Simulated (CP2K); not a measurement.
# [CH4BCl2]− (SMILES C[BH-](Cl)Cl) at AM1

Aim: the vertical ionisation energy of [CH4BCl2]− at AM1, from 2 runs. 

The results are computed with CP2K 2026.2.

### Step 1. The system as given

[CH4BCl2]−: 8 atoms, total charge -1, spin state singlet. As SMILES, `C[BH-](Cl)Cl`. The coordinates come from a GFN2-xTB relaxation.

Bond lengths: C1–B2 1.622 Å, B2–Cl3 1.877 Å, B2–Cl4 1.873 Å, C1–H5 1.091 Å, C1–H6 1.091 Å, C1–H7 1.090 Å, B2–H8 1.196 Å. Some angles: C1–B2–Cl3 109.2°, C1–B2–Cl4 109.2°, Cl3–B2–Cl4 108.1°, C1–B2–H8 115.4°, Cl3–B2–H8 107.3°, Cl4–B2–H8 107.4°, B2–C1–H5 111.1°, B2–C1–H6 111.0°, B2–C1–H7 112.2°, H5–C1–H6 107.5°.

### Step 2. A single-point energy at AM1

Input file gas.inp:

```
&GLOBAL
  PROJECT_NAME gas
  RUN_TYPE ENERGY
  PRINT_LEVEL MEDIUM
&END
&FORCE_EVAL
  METHOD Quickstep
  &DFT
    CHARGE -1
    MULTIPLICITY 1
    &QS
      METHOD AM1
      EPS_DEFAULT 1.0E-10
      &SE
        &COULOMB
          CUTOFF [angstrom] 50
          RC_RANGE [angstrom] 0
        &END
        &EXCHANGE
          CUTOFF [angstrom] 50
          RC_RANGE [angstrom] 0
        &END
      &END
    &END
    &POISSON
      PERIODIC NONE
      POISSON_SOLVER ANALYTIC
    &END
    &SCF
      SCF_GUESS ATOMIC
      EPS_SCF 1.0E-07
      MAX_SCF 50
      &OT ON
        MINIMIZER DIIS
        PRECONDITIONER FULL_ALL
      &END
      &OUTER_SCF
        EPS_SCF 1.0E-07
        MAX_SCF 8
      &END
    &END
    &PRINT
      &MOMENTS
        PERIODIC F
        REFERENCE COM
        MAX_MOMENT 1
      &END
      &MO_CUBES
        NLUMO 1
        NHOMO -1
        WRITE_CUBE F
      &END
      &HIRSHFELD OFF
      &END
    &END
  &END
  &SUBSYS
    &CELL
      ABC [angstrom] 18.4 18.9 18.9
      PERIODIC NONE
    &END
    &COORD
      UNIT bohr
      C      0.1242306     1.6673054     0.0098266
      B     -0.4037589    -1.3511353     0.0785370
      Cl     1.8295383    -2.8739522     2.3742708
      Cl     0.2145595    -2.7169726    -3.1279314
      H     -1.1344782     2.6097307    -1.3248681
      H     -0.1890293     2.5149420     1.8634211
      H      2.0567590     2.1062698    -0.5513843
      H     -2.4978211    -1.9562067     0.6781282
    &END
    &TOPOLOGY
      &CENTER_COORDINATES
      &END
    &END
  &END
&END
```

The run is started by

```bash
$ OMP_NUM_THREADS=1 cp2k.psmp -i gas.inp > gas.out 2>&1
```

The log of the run, cut to the lines that bear on the results:

```text
CP2K| version string:                                       CP2K version 2026.2
[...]
 GLOBAL| Method name                                                        CP2K
[...]
 GLOBAL| Run type                                                         ENERGY
[...]
                             - Atoms:                                          8
[...]
                             - Spherical basis functions:                     20
[...]
 Number of electrons:                                                         26
[...]
     1 OT DIIS     0.15E+00    0.0     0.38291469       -33.1711920053 -3.32E+01
[...]
    48 OT DIIS     0.15E+00    0.0     0.00000009       -36.9215962579 -5.26E-13
  *** SCF run converged in    48 steps ***
  Core-core repulsion energy [eV]:                           1359.68457605553158
  Core Hamiltonian energy [eV]:                             -1654.36469713859492
  Two-electron integral energy [eV]:                        -1420.01521457672834
  Electronic energy [eV]:                                   -2364.37230442695909
  Total energy [eV]:                                        -1004.68772837142762
  Atomic reference energy [eV]:                               999.36230475028185
  Heat of formation [kcal/mol]:                              -122.80719587054617
[...]
 SE_DIPOLE| Moment [Debye]         -0.24583578      -0.93716827       0.06490251
 SE_DIPOLE| Derivative [a.u.]       0.00000000       0.00000000       0.00000000
 *** WARNING in qs_scf_post_se.F:140 :: Printing of MO cube files not ***
 *** implemented for Semi-Empirical method.                           ***
 ENERGY| Total FORCE_EVAL ( QS ) energy [hartree]            -36.921596257933743
[...]
```

Wall time 2.1 s (1 thread of Intel Xeon Platinum 8375C at 2.90GHz (Ice Lake), shared host); peak memory 0.18 GiB.

### Step 3. Doublet neutral CH4BCl2 at the same level

Input file qs.inp:

```
&GLOBAL
   PROJECT qs
   RUN_TYPE ENERGY
   PRINT_LEVEL MEDIUM
&END

&FORCE_EVAL
   METHOD QUICKSTEP
   &DFT
      MULTIPLICITY 2
      UNRESTRICTED_KOHN_SHAM T
      &QS
         METHOD AM1
         EPS_DEFAULT 1.0E-10
         &SE
            &COULOMB
               CUTOFF [angstrom] 50
               RC_RANGE [angstrom] 0
            &END
            &EXCHANGE
               CUTOFF [angstrom] 50
               RC_RANGE [angstrom] 0
            &END
         &END
      &END
      &POISSON
         PERIODIC NONE
         POISSON_SOLVER ANALYTIC
      &END
      &SCF
         SCF_GUESS ATOMIC
         EPS_SCF 1.0E-07
         MAX_SCF 80
         ADDED_MOS 8
         &DIAGONALIZATION
            ALGORITHM STANDARD
         &END
         &MIXING
            METHOD DIRECT_P_MIXING
            ALPHA 0.4
         &END
      &END
      &PRINT
         &MOMENTS
            PERIODIC F
            REFERENCE COM
            MAX_MOMENT 1
         &END
         &MO ON
            ENERGIES T
            OCCUPATION_NUMBERS T
            NDIGITS 6
            &EACH
               QS_SCF 0
            &END
            ADD_LAST NUMERIC
         &END
         &HIRSHFELD OFF
         &END
      &END
   &END
   &SUBSYS
      &CELL
         ABC 18.4 18.9 18.9
         PERIODIC NONE
      &END
      &COORD
         UNIT bohr
         C      0.1242306     1.6673054     0.0098266
         B     -0.4037589    -1.3511353     0.0785370
         Cl     1.8295383    -2.8739522     2.3742708
         Cl     0.2145595    -2.7169726    -3.1279314
         H     -1.1344782     2.6097307    -1.3248681
         H     -0.1890293     2.5149420     1.8634211
         H      2.0567590     2.1062698    -0.5513843
         H     -2.4978211    -1.9562067     0.6781282
      &END
      &TOPOLOGY
         &CENTER_COORDINATES
         &END
      &END
   &END
&END
```

The run is started by

```bash
$ OMP_NUM_THREADS=1 cp2k.psmp qs.inp > qs.out
```

The log of the run, cut to the lines that bear on the results:

```text
CP2K| version string:                                       CP2K version 2026.2
[...]
 GLOBAL| Method name                                                        CP2K
[...]
 GLOBAL| Run type                                                         ENERGY
[...]
 *** WARNING in qs_environment.F:2210 :: More added MOs requested than     ***
 *** available. The full set of unoccupied MOs will be used. Use           ***
 *** 'ADDED_MOS -1' to always use all available MOs and to get rid of this ***
[...]
                             - Atoms:                                          8
[...]
                             - Spherical basis functions:                     20
[...]
 Number of electrons:                                                         13
[...]
     1 P_Mix/Diag. 0.40E+00    0.0     0.40700398       -32.2406729713 -3.22E+01
[...]
    35 DIIS/Diag.  0.34E-07    0.0     0.00000006       -36.7495302468 -1.14E-13
  *** SCF run converged in    35 steps ***
  Core-core repulsion energy [eV]:                           1359.68457605553158
  Core Hamiltonian energy [eV]:                             -1607.38669514070261
  Two-electron integral energy [eV]:                        -1504.60691001847340
  Electronic energy [eV]:                                   -2359.69015014993920
  Total energy [eV]:                                        -1000.00557409440773
  Atomic reference energy [eV]:                               999.36230475028185
  Heat of formation [kcal/mol]:                               -14.83414465431425
[...]
 SE_DIPOLE| Moment [Debye]          1.68864170      -1.73411264      -0.53191588
 SE_DIPOLE| Derivative [a.u.]       0.00000000       0.00000000       0.00000000
 ENERGY| Total FORCE_EVAL ( QS ) energy [hartree]            -36.749530246822303
[...]
```

It took 1.4 s on 1 thread of Intel Xeon Platinum 8375C at 2.90GHz (Ice Lake), shared host; peak memory 0.18 GiB.

### Step 4. Results

At AM1:

| quantity | value |
| --- | --- |
| singlet [CH4BCl2]−: total energy | -36.92160 Eh |
| singlet [CH4BCl2]−: heat of formation | -122.8 kcal/mol |
| doublet neutral CH4BCl2: total energy | -36.74953 Eh |
| doublet neutral CH4BCl2: dipole moment | 2.48 D |
| doublet neutral CH4BCl2: HOMO energy (highest over α and β) | -11.00 eV |
| doublet neutral CH4BCl2: LUMO energy (lowest over α and β) | -4.47 eV |
| doublet neutral CH4BCl2: heat of formation | -14.8 kcal/mol |
| vertical detachment energy (to the doublet neutral) | 4.682 eV |

What this shows: Removing an electron at fixed nuclei costs 4.68 eV (108 kcal/mol).
